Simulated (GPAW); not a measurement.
# GaF (Pm-3m) in GPAW: settings compared, part 2 of 2

GPAW 26.7.0. Earlier steps stand in the parts before.

## Step 5: Relaxation of cell and atoms, RPBE+D3(BJ)+ATM

The input, run.py:

```python
from ase import Atoms
from ase.calculators.mixing import SumCalculator
from ase.filters import FrechetCellFilter
from ase.io import write
from ase.optimize import BFGS
from dftd3.ase import DFTD3
from gpaw import GPAW, PW

atoms = Atoms(['Ga', 'F'],
              cell=[[3.16592, 0.0, 0.0],
                    [0.0, 3.16592, 0.0],
                    [0.0, 0.0, 3.16592]],
              scaled_positions=[[0.0, 0.0, 0.0],
                                [0.5, 0.5, 0.5]],
              pbc=True)

calc = GPAW(mode=PW(800),
            xc='RPBE',
            kpts={'size': (8, 8, 8), 'gamma': True},
            occupations={'name': 'fermi-dirac', 'width': 0.05},
            nbands=13,
            convergence={'density': 1e-05, 'forces': 0.0001},
            maxiter=150,
            txt='gpaw.txt')
atoms.calc = SumCalculator([calc, DFTD3(damping='d3bj', params_tweaks=dict(method='rpbe', atm=True))])
opt = BFGS(FrechetCellFilter(atoms), trajectory='relax.traj', logfile='-')
done = opt.run(fmax=0.02, steps=60)
calc.write('gs.gpw')
write('result.traj', atoms)
print('Converged:', done)
print('Cell:', atoms.cell.cellpar().round(4))
print('Volume:', round(atoms.get_volume(), 4))
print(atoms.get_scaled_positions().round(5))
```

Started as:

```sh
OMP_NUM_THREADS=1 python run.py
```

Wall time 73 s (1 thread of Arm Neoverse V1, shared host); peak memory 0.21 GiB.

Results (log left out):

```yaml
Free_energy: -8.4373 eV
Relaxed_volume: 16.69 Å³/atom
Relaxed_cell: a = 3.220 Å, b = 3.220 Å, c = 3.220 Å, α = 90.00°, β = 90.00°, γ = 90.00°
Space_group_after_relaxing_to_0.05_Å: Pm-3m (No. 221)
Energy_gained_by_relaxing: 106.4 meV/atom
Ionic_steps: 5
Pressure_after_relaxing: -0.1 GPa
Band_gap_on_the_k_mesh: 0.72 eV, indirect (least direct gap 1.30 eV)
Dispersion_energy_per_atom: -0.793 eV
```

The path:
```
step  energy change (eV)  largest force (eV/Å)  pressure (GPa)  volume (Å³)
   1              0.0000                0.0000           28.14        31.73
   2             -0.2113                0.0000           -3.09        33.69
   3             -0.2130                0.0000           -1.25        33.48
   4             -0.2129                0.0000            0.64        33.34
   5             -0.2128                0.0000           -0.07        33.38
```

Final structure:
```
Ga F
1.0
     3.21989    0.00000    0.00000
     0.00000    3.21989    0.00000
     0.00000    0.00000    3.21989
Ga F
1 1
Cartesian
  0.0000 0.0000 0.0000
  1.6099 1.6099 1.6099
```

Levels at points of the mesh, in eV from the valence-band top:
```csv
k point,band 3,band 4,band 5,band 6,band 7,band 8
"(0.00, 0.00, 0.00)",-2.95,-2.95,-2.95,8.32,8.32,8.32
"(0.50, 0.00, 0.00)",-2.71,-2.71,-0.58,0.72,8.48,8.48
"(0.50, 0.50, 0.00)",-4.26,-2.62,-2.41,3.65,3.65,9.30
"(0.50, 0.50, 0.50)",-3.50,-3.50,0.00,2.68,2.68,2.68
```

Caveat: the data sets keep Ga 3d, Li 1s and Be 1s frozen, and some such compounds lay over 1.5 % in volume off other programs; the real-space grid changes only in steps as the cell moves. RPBE gaps usually lie below the measured ones, often by a third to a half.

## Step 6: Relaxation of cell and atoms, RPBE+D4

run.py, as its differences from that of step 5:

```diff
@@ -5,3 +5,3 @@
 from ase.optimize import BFGS
-from dftd3.ase import DFTD3
+from dftd4.ase import DFTD4
 from gpaw import GPAW, PW
@@ -24,3 +24,3 @@
             txt='gpaw.txt')
-atoms.calc = SumCalculator([calc, DFTD3(damping='d3bj', params_tweaks=dict(method='rpbe', atm=True))])
+atoms.calc = SumCalculator([calc, DFTD4(method='rpbe')])
 opt = BFGS(FrechetCellFilter(atoms), trajectory='relax.traj', logfile='-')
```

Potentials or basis: the program's PAW data sets (release 1.2.1) made for this functional, pw.

Started as:

```sh
OMP_NUM_THREADS=1 python run.py
```

Run time: 84 s. Hardware: 1 thread of Arm Neoverse V1, shared host; peak memory 0.2 GiB.

The run converged. Its results:

```yaml
Free_energy: -7.8343 eV
Relaxed_volume: 14.96 Å³/atom
Relaxed_cell: a = 3.104 Å, b = 3.104 Å, c = 3.104 Å, α = 90.00°, β = 90.00°, γ = 90.00°
Space_group_after_relaxing_to_0.05_Å: Pm-3m (No. 221)
Energy_gained_by_relaxing: 1.3 meV/atom
Ionic_steps: 6
Pressure_after_relaxing: -0.1 GPa
Band_gap_on_the_k_mesh: none (metal or under the smearing width)
Dispersion_energy_per_atom: -0.517 eV
```

Step by step:
```
step  energy change (eV)  largest force (eV/Å)  pressure (GPa)  volume (Å³)
   1              0.0000                0.0000           -0.93        31.73
   2              0.0000                0.0000           -1.18        31.67
   3             -0.0011                0.0000           -1.78        31.38
   4             -0.0042                0.0000           -1.14        30.52
   5              0.0060                0.0000            1.58        29.13
   6             -0.0025                0.0000           -0.07        29.91
```

Final structure:
```
Ga F
1.0
     3.10414    0.00000    0.00000
     0.00000    3.10414    0.00000
     0.00000    0.00000    3.10414
Ga F
1 1
Direct
  0.00000 0.00000 0.00000
  0.50000 0.50000 0.50000
```

Levels at points of the mesh, in eV from the Fermi level:
```
           k point  band 3  band 4  band 5  band 6  band 7  band 8
(0.00, 0.00, 0.00)   -3.96   -3.96   -3.96    8.51    8.51    8.51
(0.50, 0.00, 0.00)   -3.67   -3.67   -0.93    0.04    8.61    8.61
(0.50, 0.50, 0.00)   -5.49   -3.56   -2.81    3.32    3.32    9.07
(0.50, 0.50, 0.50)   -4.60   -4.60    0.15    2.08    2.08    2.08
```

Caveat: the data sets keep Ga 3d, Li 1s and Be 1s frozen, and some such compounds lay over 1.5 % in volume off other programs; the real-space grid changes only in steps as the cell moves; pairwise dispersion overbinds metals, which lowers pressure and volume.

## Step 7: The runs side by side

| level | gap on the mesh (eV) | pressure (GPa) | relaxed volume (Å³/atom) |
| --- | --- | --- | --- |
| RPBE | 0.55 | 0.0 | 16.31 |
| RPBE+D3 | 1.63 | 0.0 | 18.98 |
| RPBE+D3(BJ) | 0.73 | -0.1 | 16.69 |
| RPBE+D3(BJ)+ATM | 0.72 | -0.1 | 16.69 |
| RPBE+D4 | none | -0.1 | 14.96 |

Alike in all rows: task relaxation of cell and atoms; potentials or basis the program's PAW data sets (release 1.2.1) made for this functional, pw; no spin polarisation; cell relaxed; k mesh 8 × 8 × 8; cutoff (eV) 800; smearing fermi-dirac 0.05 eV.

Caveats: the data sets keep Ga 3d, Li 1s and Be 1s frozen, and some such compounds lay over 1.5 % in volume off other programs; the real-space grid changes only in steps as the cell moves; the volume moved by over 15 % at a fixed basis, so the end points are rough (some runs); pairwise dispersion overbinds metals, which lowers pressure and volume (some runs).

Total energies depend on the potentials used, so only differences within one code and one set of settings carry meaning.
